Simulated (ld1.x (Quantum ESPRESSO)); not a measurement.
# Pseudopotential generation for bromine: TM, PBEsol, part 2 of 2

Aim: build the potential from the settings below, then test how well it stands in for the atom: other configurations, scattering, ghost states and the plane-wave cutoff that it needs.

ld1.x (Quantum ESPRESSO) 7.5; PBEsol, scalar-relativistic. The steps go on from the part before.

### Step 3. Testing the new file in other configurations

Input file Br.test.in:

```
 &input
   title='Br', zed=35., rel=1, dft='PBESOL', iswitch=2,
   config='[Ar] 3d10 4s1.75 4p5.25'
 /
 &test
   file_pseudo='Br.UPF', nconf=8,
   configts(1)='3s2 3p6 3d10 4s1.75 4p5.25',
   configts(2)='3s2 3p6 3d10 4s2 4p5',
   configts(3)='3s2 3p6 3d10 4s2 4p4',
   configts(4)='3s2 3p6 3d10 4s2 4p3',
   configts(5)='3s2 3p6 3d10 4s2 4p5.3',
   configts(6)='3s2 3p6 3d10 4s1 4p6',
   configts(7)='3s2 3p6 3d9 4s2 4p5',
   configts(8)='3s2 3p5 3d10 4s2 4p5'
 /
```

On the command line:

```
$ ld1.x < Br.test.in > Br.test.out
```

Br.test.out, the pseudopotential blocks, each with the warnings that came before it:

```text
     Warning: n=3, l=2 expected 0 nodes, found 1
     ---------------------- Testing the pseudopotential ----------------------

     Br
     scalar relativistic calculation

     atomic number is 35.00   valence charge is 25.00
     dft =PBESOL   lsd =0 sic =0 latt =0  beta=0.20 tr2=1.0E-14
     mesh =1213 r(mesh) =  98.95369 xmin = -7.00 dx = 0.01250

     n l     nl             e AE (Ry)        e PS (Ry)    De AE-PS (Ry)
     1 0     3S   1( 2.00)      -17.49516      -17.49516        0.00000
     2 1     3P   1( 6.00)      -12.76345      -12.76358        0.00014
     3 2     3D   1(10.00)       -4.93209       -4.93211        0.00001
     2 0     4S   1( 1.75)       -1.49469       -1.63168        0.13699  !
     3 1     4P   1( 5.25)       -0.58857       -0.60050        0.01194  !

     eps = 2.1E-15  iter = 19

     Etot =   -5209.154545 Ry,   -2604.577273 Ha,  -70874.158175 eV
     Etotps =  -931.616193 Ry,    -465.808096 Ha,  -12675.284028 eV

     Ekin =     445.351853 Ry,     222.675926 Ha,    6059.320638 eV
     Encl =   -1794.090406 Ry,    -897.045203 Ha,  -24409.843502 eV
     Ehrt =     666.134002 Ry,     333.067001 Ha,    9063.214811 eV
     Ecxc =    -182.504939 Ry,     -91.252470 Ha,   -2483.106199 eV
     (Ecc =    -114.929843 Ry,     -57.464921 Ha,   -1563.700174 eV)
     Epseu=     -66.506702 Ry,     -33.253351 Ha,    -904.869777 eV

     ---------------------- End of pseudopotential test ----------------------

     ---------------------- Testing the pseudopotential ----------------------

     Br
     scalar relativistic calculation

     atomic number is 35.00   valence charge is 25.00
     dft =PBESOL   lsd =0 sic =0 latt =0  beta=0.20 tr2=1.0E-14
     mesh =1213 r(mesh) =  98.95369 xmin = -7.00 dx = 0.01250

     n l     nl             e AE (Ry)        e PS (Ry)    De AE-PS (Ry)
     1 0     3S   1( 2.00)      -17.46564      -17.45608       -0.00957  !
     2 1     3P   1( 6.00)      -12.73409      -12.72551       -0.00858  !
     3 2     3D   1(10.00)       -4.90328       -4.89573       -0.00755  !
     2 0     4S   1( 2.00)       -1.47978       -1.61332        0.13354  !
     3 1     4P   1( 5.00)       -0.57733       -0.58839        0.01106  !

     eps = 3.4E-15  iter = 19

     Etot =   -5209.380599 Ry,   -2604.690299 Ha,  -70877.233787 eV
     Etotps =  -931.873208 Ry,    -465.936604 Ha,  -12678.780897 eV
     dEtot_ae =      -0.226053 Ry
     dEtot_ps =      -0.257015 Ry,   Delta E=       0.030962 Ry

     Ekin =     444.969954 Ry,     222.484977 Ha,    6054.124636 eV
     Encl =   -1795.087872 Ry,    -897.543936 Ha,  -24423.414718 eV
     Ehrt =     666.907616 Ry,     333.453808 Ha,    9073.740361 eV
     Ecxc =    -182.558052 Ry,     -91.279026 Ha,   -2483.828831 eV
     (Ecc =    -114.929843 Ry,     -57.464921 Ha,   -1563.700174 eV)
     Epseu=     -66.104853 Ry,     -33.052427 Ha,    -899.402345 eV

     ---------------------- End of pseudopotential test ----------------------

     ---------------------- Testing the pseudopotential ----------------------

     Br
     scalar relativistic calculation

     atomic number is 35.00   valence charge is 25.00
     dft =PBESOL   lsd =0 sic =0 latt =0  beta=0.20 tr2=1.0E-14
     mesh =1213 r(mesh) =  98.95369 xmin = -7.00 dx = 0.01250

     n l     nl             e AE (Ry)        e PS (Ry)    De AE-PS (Ry)
     1 0     3S   1( 2.00)      -18.29025      -18.30126        0.01101  !
     2 1     3P   1( 6.00)      -13.55852      -13.57036        0.01184  !
     3 2     3D   1(10.00)       -5.72650       -5.73906        0.01256  !
     2 0     4S   1( 2.00)       -2.23456       -2.39757        0.16301  !
     3 1     4P   1( 4.00)       -1.28438       -1.32062        0.03625  !

     eps = 9.2E-15  iter = 17

     Etot =   -5208.457936 Ry,   -2604.228968 Ha,  -70864.680322 eV
     Etotps =  -930.927019 Ry,    -465.463510 Ha,  -12665.907341 eV
     dEtot_ae =       0.696609 Ry
     dEtot_ps =       0.689174 Ry,   Delta E=       0.007436 Ry

     Ekin =     444.143456 Ry,     222.071728 Ha,    6042.879566 eV
     Encl =   -1774.029895 Ry,    -887.014947 Ha,  -24136.906342 eV
     Ehrt =     646.729622 Ry,     323.364811 Ha,    8799.204771 eV
     Ecxc =    -181.719515 Ry,     -90.859758 Ha,   -2472.419961 eV
     (Ecc =    -114.929843 Ry,     -57.464921 Ha,   -1563.700174 eV)
     Epseu=     -66.050687 Ry,     -33.025343 Ha,    -898.665376 eV

     ---------------------- End of pseudopotential test ----------------------

     ---------------------- Testing the pseudopotential ----------------------

     Br
     scalar relativistic calculation

     atomic number is 35.00   valence charge is 25.00
     dft =PBESOL   lsd =0 sic =0 latt =0  beta=0.20 tr2=1.0E-14
     mesh =1213 r(mesh) =  98.95369 xmin = -7.00 dx = 0.01250

     n l     nl             e AE (Ry)        e PS (Ry)    De AE-PS (Ry)
     1 0     3S   1( 2.00)      -19.23908      -19.26905        0.02997  !
     2 1     3P   1( 6.00)      -14.50693      -14.53735        0.03042  !
     3 2     3D   1(10.00)       -6.67260       -6.70313        0.03053  !
     2 0     4S   1( 2.00)       -3.07656       -3.27406        0.19750  !
     3 1     4P   1( 3.00)       -2.07585       -2.14086        0.06501  !

     eps = 9.1E-15  iter = 16

     Etot =   -5206.784285 Ry,   -2603.392143 Ha,  -70841.909143 eV
     Etotps =  -929.202773 Ry,    -464.601386 Ha,  -12642.447777 eV
     dEtot_ae =       2.370260 Ry
     dEtot_ps =       2.413420 Ry,   Delta E=      -0.043160 Ry

     Ekin =     442.839336 Ry,     221.419668 Ha,    6025.136113 eV
     Encl =   -1749.868731 Ry,    -874.934365 Ha,  -23808.176955 eV
     Ehrt =     624.589646 Ry,     312.294823 Ha,    8497.975053 eV
     Ecxc =    -180.739617 Ry,     -90.369809 Ha,   -2459.087764 eV
     (Ecc =    -114.929843 Ry,     -57.464921 Ha,   -1563.700174 eV)
     Epseu=     -66.023408 Ry,     -33.011704 Ha,    -898.294223 eV

     ---------------------- End of pseudopotential test ----------------------

     ---------------------- Testing the pseudopotential ----------------------

     Br
     scalar relativistic calculation

     atomic number is 35.00   valence charge is 25.00
     dft =PBESOL   lsd =0 sic =0 latt =0  beta=0.20 tr2=1.0E-14
     mesh =1213 r(mesh) =  98.95369 xmin = -7.00 dx = 0.01250

     n l     nl             e AE (Ry)        e PS (Ry)    De AE-PS (Ry)
     1 0     3S   1( 2.00)      -17.24739      -17.23158       -0.01581  !
     2 1     3P   1( 6.00)      -12.51586      -12.50104       -0.01482  !
     3 2     3D   1(10.00)       -4.68522       -4.67147       -0.01375  !
     2 0     4S   1( 2.00)       -1.27510       -1.40091        0.12581  !
     3 1     4P   1( 5.30)       -0.38590       -0.39020        0.00429

     eps = 8.3E-15  iter = 19

     Etot =   -5209.524788 Ry,   -2604.762394 Ha,  -70879.195587 eV
     Etotps =  -932.019710 Ry,    -466.009855 Ha,  -12680.774165 eV
     dEtot_ae =      -0.370243 Ry
     dEtot_ps =      -0.403518 Ry,   Delta E=       0.033275 Ry

     Ekin =     445.125421 Ry,     222.562711 Ha,    6056.239882 eV
     Encl =   -1800.674639 Ry,    -900.337319 Ha,  -24499.426552 eV
     Ehrt =     672.426278 Ry,     336.213139 Ha,    9148.825587 eV
     Ecxc =    -182.773615 Ry,     -91.386807 Ha,   -2486.761714 eV
     (Ecc =    -114.929843 Ry,     -57.464921 Ha,   -1563.700174 eV)
     Epseu=     -66.123156 Ry,     -33.061578 Ha,    -899.651366 eV

     ---------------------- End of pseudopotential test ----------------------

     ---------------------- Testing the pseudopotential ----------------------

     Br
     scalar relativistic calculation

     atomic number is 35.00   valence charge is 25.00
     dft =PBESOL   lsd =0 sic =0 latt =0  beta=0.20 tr2=1.0E-14
     mesh =1213 r(mesh) =  98.95369 xmin = -7.00 dx = 0.01250

     n l     nl             e AE (Ry)        e PS (Ry)    De AE-PS (Ry)
     1 0     3S   1( 2.00)      -17.58193      -17.61149        0.02956  !
     2 1     3P   1( 6.00)      -12.84972      -12.87676        0.02704  !
     3 2     3D   1(10.00)       -5.01674       -5.04006        0.02332  !
     2 0     4S   1( 1.00)       -1.53804       -1.68552        0.14747  !
     3 1     4P   1( 6.00)       -0.62129       -0.63597        0.01468  !

     eps = 2.0E-15  iter = 19

     Etot =   -5208.470972 Ry,   -2604.235486 Ha,  -70864.857684 eV
     Etotps =  -930.835895 Ry,    -465.417948 Ha,  -12664.667536 eV
     dEtot_ae =       0.683573 Ry
     dEtot_ps =       0.780298 Ry,   Delta E=      -0.096724 Ry

     Ekin =     446.530848 Ry,     223.265424 Ha,    6075.361691 eV
     Encl =   -1791.119180 Ry,    -895.559590 Ha,  -24369.417904 eV
     Ehrt =     663.850000 Ry,     331.925000 Ha,    9032.139378 eV
     Ecxc =    -182.347188 Ry,     -91.173594 Ha,   -2480.959879 eV
     (Ecc =    -114.929843 Ry,     -57.464921 Ha,   -1563.700174 eV)
     Epseu=     -67.750376 Ry,     -33.875188 Ha,    -921.790821 eV

     ---------------------- End of pseudopotential test ----------------------

     ---------------------- Testing the pseudopotential ----------------------

     Br
     scalar relativistic calculation

     atomic number is 35.00   valence charge is 25.00
     dft =PBESOL   lsd =0 sic =0 latt =0  beta=0.20 tr2=1.0E-14
     mesh =1213 r(mesh) =  98.95369 xmin = -7.00 dx = 0.01250

     n l     nl             e AE (Ry)        e PS (Ry)    De AE-PS (Ry)
     1 0     3S   1( 2.00)      -19.26295      -19.24032       -0.02264  !
     2 1     3P   1( 6.00)      -14.51480      -14.49141       -0.02338  !
     3 2     3D   1( 9.00)       -6.67121       -6.60638       -0.06483  !
     2 0     4S   1( 2.00)       -2.43411       -2.62038        0.18627  !
     3 1     4P   1( 5.00)       -1.41903       -1.44777        0.02874  !

     eps = 2.0E-15  iter = 17

     Etot =   -5203.615399 Ry,   -2601.807700 Ha,  -70798.794254 eV
     Etotps =  -926.139019 Ry,    -463.069509 Ha,  -12600.763275 eV
     dEtot_ae =       5.539146 Ry
     dEtot_ps =       5.477174 Ry,   Delta E=       0.061972 Ry

     Ekin =     430.572676 Ry,     215.286338 Ha,    5858.239696 eV
     Encl =   -1746.005573 Ry,    -873.002786 Ha,  -23755.616013 eV
     Ehrt =     629.504423 Ry,     314.752211 Ha,    8564.843995 eV
     Ecxc =    -180.482960 Ry,     -90.241480 Ha,   -2455.595766 eV
     (Ecc =    -114.929843 Ry,     -57.464921 Ha,   -1563.700174 eV)
     Epseu=     -59.727585 Ry,     -29.863792 Ha,    -812.635186 eV

     ---------------------- End of pseudopotential test ----------------------

     ---------------------- Testing the pseudopotential ----------------------

     Br
     scalar relativistic calculation

     atomic number is 35.00   valence charge is 25.00
     dft =PBESOL   lsd =0 sic =0 latt =0  beta=0.20 tr2=1.0E-14
     mesh =1213 r(mesh) =  98.95369 xmin = -7.00 dx = 0.01250

     n l     nl             e AE (Ry)        e PS (Ry)    De AE-PS (Ry)
     1 0     3S   1( 2.00)      -19.28708      -19.31919        0.03212  !
     2 1     3P   1( 5.00)      -14.54094      -14.56100        0.02005  !
     3 2     3D   1(10.00)       -6.67780       -6.66045       -0.01734  !
     2 0     4S   1( 2.00)       -2.43720       -2.63022        0.19302  !
     3 1     4P   1( 5.00)       -1.42044       -1.44988        0.02945  !

     eps = 1.3E-15  iter = 17

     Etot =   -5195.766584 Ry,   -2597.883292 Ha,  -70692.005680 eV
     Etotps =  -918.246247 Ry,    -459.123123 Ha,  -12493.376642 eV
     dEtot_ae =      13.387961 Ry
     dEtot_ps =      13.369946 Ry,   Delta E=       0.018015 Ry

     Ekin =     445.667084 Ry,     222.833542 Ha,    6063.609583 eV
     Encl =   -1743.281917 Ry,    -871.640959 Ha,  -23718.558796 eV
     Ehrt =     628.421941 Ry,     314.210970 Ha,    8550.116075 eV
     Ecxc =    -180.292905 Ry,     -90.146452 Ha,   -2453.009935 eV
     (Ecc =    -114.929843 Ry,     -57.464921 Ha,   -1563.700174 eV)
     Epseu=     -68.760449 Ry,     -34.380225 Ha,    -935.533569 eV

     ---------------------- End of pseudopotential test ----------------------
```

The tests as a table, with energies relative to 3s2 3p6 3d10 4s1.75 4p5.25.

```tsv
valence configuration	charge	ΔE all-electron (eV)	error AE − PS (meV)
3s2 3p6 3d10 4s2 4p5	0	-3.076	+421
3s2 3p6 3d10 4s2 4p4	+1	9.478	+101
3s2 3p6 3d10 4s2 4p3	+2	32.249	-587
3s2 3p6 3d10 4s2 4p5.3	-0.3	-5.037	+453
3s2 3p6 3d10 4s1 4p6	0	9.300	-1316
3s2 3p6 3d9 4s2 4p5	+1	75.364	+843
3s2 3p5 3d10 4s2 4p5	+1	182.152	+245
```

### Step 4. Scattering by logarithmic derivatives

Taken from the files of the generation run. The phase is arctan(r·u′/u) with u = r·R, unwrapped, with energies in Ry. A pole is an energy at which the radial function vanishes at the test radius. The pseudo phase is shifted by a multiple of π to meet the all-electron one at the reference energy. Levels narrower than the energy grid can be missing from the poles. The last column is the largest difference on the grid between −1 and +1 Ry.

| channel | radius (bohr) | reference (Ry) | poles AE | poles PS | window around the reference with phases within 0.05 rad (Ry) | largest difference near zero (rad) |
| --- | --- | --- | --- | --- | --- | --- |
| s | 1.25 | -17.50 | -17.22 | -17.22 | below -3.6 | 0.343 |
| p | 1.25 | -12.76 | -12.37 | -12.37 | below 1.3 | 0.035 |
| d | 1.25 | -4.93 | -4.28 | -4.27 | below 2.4 | 0.021 |

Phases (rad) along the scan:

```
E (Ry)    s AE    s PS    d AE    d PS
-19.00   1.280   1.280   1.381   1.382
-18.04   0.999   0.997   1.376   1.376
-17.08  -1.617  -1.617   1.370   1.370
-16.12  -1.724  -1.724   1.363   1.363
-15.16  -1.758  -1.759   1.355   1.356
-14.20  -1.780  -1.781   1.347   1.347
-13.24  -1.798  -1.799   1.337   1.337
-12.28  -1.815  -1.816   1.325   1.326
-11.32  -1.832  -1.834   1.311   1.312
-10.36  -1.852  -1.854   1.294   1.295
 -9.40  -1.873  -1.877   1.271   1.272
 -8.44  -1.899  -1.904   1.237   1.239
 -7.48  -1.930  -1.937   1.181   1.184
 -6.52  -1.968  -1.979   1.052   1.056
 -5.56  -2.017  -2.034   0.309   0.316
 -4.60  -2.083  -2.110  -1.454  -1.453
 -3.64  -2.175  -2.222  -1.688  -1.685
 -2.68  -2.311  -2.399  -1.775  -1.770
 -1.72  -2.525  -2.693  -1.833  -1.825
 -0.76  -2.863  -3.153  -1.885  -1.874
  0.20  -3.323  -3.666  -1.941  -1.924
  1.16  -3.759  -4.037  -2.009  -1.982
  2.12  -4.061  -4.260  -2.099  -2.056
  3.08  -4.250  -4.399  -2.228  -2.155
  4.04  -4.373  -4.491  -2.432  -2.299
  5.00  -4.458  -4.557  -2.765  -2.520
```

### Step 5. Cutoff and ghost test in a Bessel basis

This step uses the generator's waves and projectors in a separate script. Basis: spherical Bessel functions vanishing at 20 bohr, q² up to the cutoff; potential fixed at the reference.

All-electron valence levels (Ry): 3s -17.4952, 4s -1.4947, 3d -4.9321, 3p -12.7635, 4p -0.5886. The lowest levels of each channel (Ry) by cutoff; the last column sums, over occupied levels, occupation times the distance from the level at 400 Ry. A positive value at high cutoff is not a bound level.

```
cutoff (Ry)      s #1     s #2     d #1      p #1     p #2    f #1  Σ f·Δε (mRy)
          8  -11.5884  -0.5638   0.0706   -2.4053   0.0047  0.1181      129034.8
         18  -16.0632  -1.1770   0.0602   -5.6293  -0.0914  0.1181       99059.9
         35  -17.2815  -1.5522  -0.2228   -9.4870  -0.2993  0.1181       68898.5
         55  -17.3251  -1.6267  -1.0621  -11.5031  -0.4547  0.1181       47375.4
         90  -17.4408  -1.6297  -3.1769  -12.5997  -0.5726  0.1181       18791.8
        140  -17.4879  -1.6299  -4.7356  -12.7598  -0.5993  0.1181        2010.1
        230  -17.4936  -1.6315  -4.9309  -12.7628  -0.6004  0.1181          18.6
        300  -17.4950  -1.6316  -4.9313  -12.7635  -0.6005  0.1181           7.7
        400  -17.4951  -1.6317  -4.9320  -12.7635  -0.6005  0.1181           0.0
```

The sum stays within 10 mRy from 300 Ry and within 1 mRy only somewhere over 300 Ry. The sum leaves out empty levels, which can need more. Ghost test: no level below the all-electron spectrum of its channel (s, d, p, f tested).

### Step 6. Results

What follows sums up all 2 parts.

```
                                                quantity                                value
               cutoffs for 10 and 1 mRy, occupied levels               300 Ry and over 300 Ry
                                            bound ghosts                           none found
                       largest miss of a reference level                        1864 meV (4s)
                            largest test error (AE − PS)  -1316 meV, for 3s2 3p6 3d10 4s1 4p6
largest phase difference near zero energy, channels read                            0.343 rad
```

In words: Already in the reference configuration the 4s level is off by 1864 meV; it has no partial wave or projector of its own. By total energies transferability is poor: the largest error is 1316 meV on 9.3 eV, for 3s2 3p6 3d10 4s1 4p6. The potential is very hard: the looser tolerance needs 300 Ry. The tighter tolerance needs over 300 Ry, and converged work needs a cutoff nearer that. It is free of bound ghosts as far as tested. Of the channels read, s scatters worst near zero energy, by up to 0.34 rad. These are tests on the free atom; a crystal test is still owed.

The run behind this needed 2.2 s (wall time) on one thread of Intel Xeon 6975P-C. The machine was shared with other jobs.
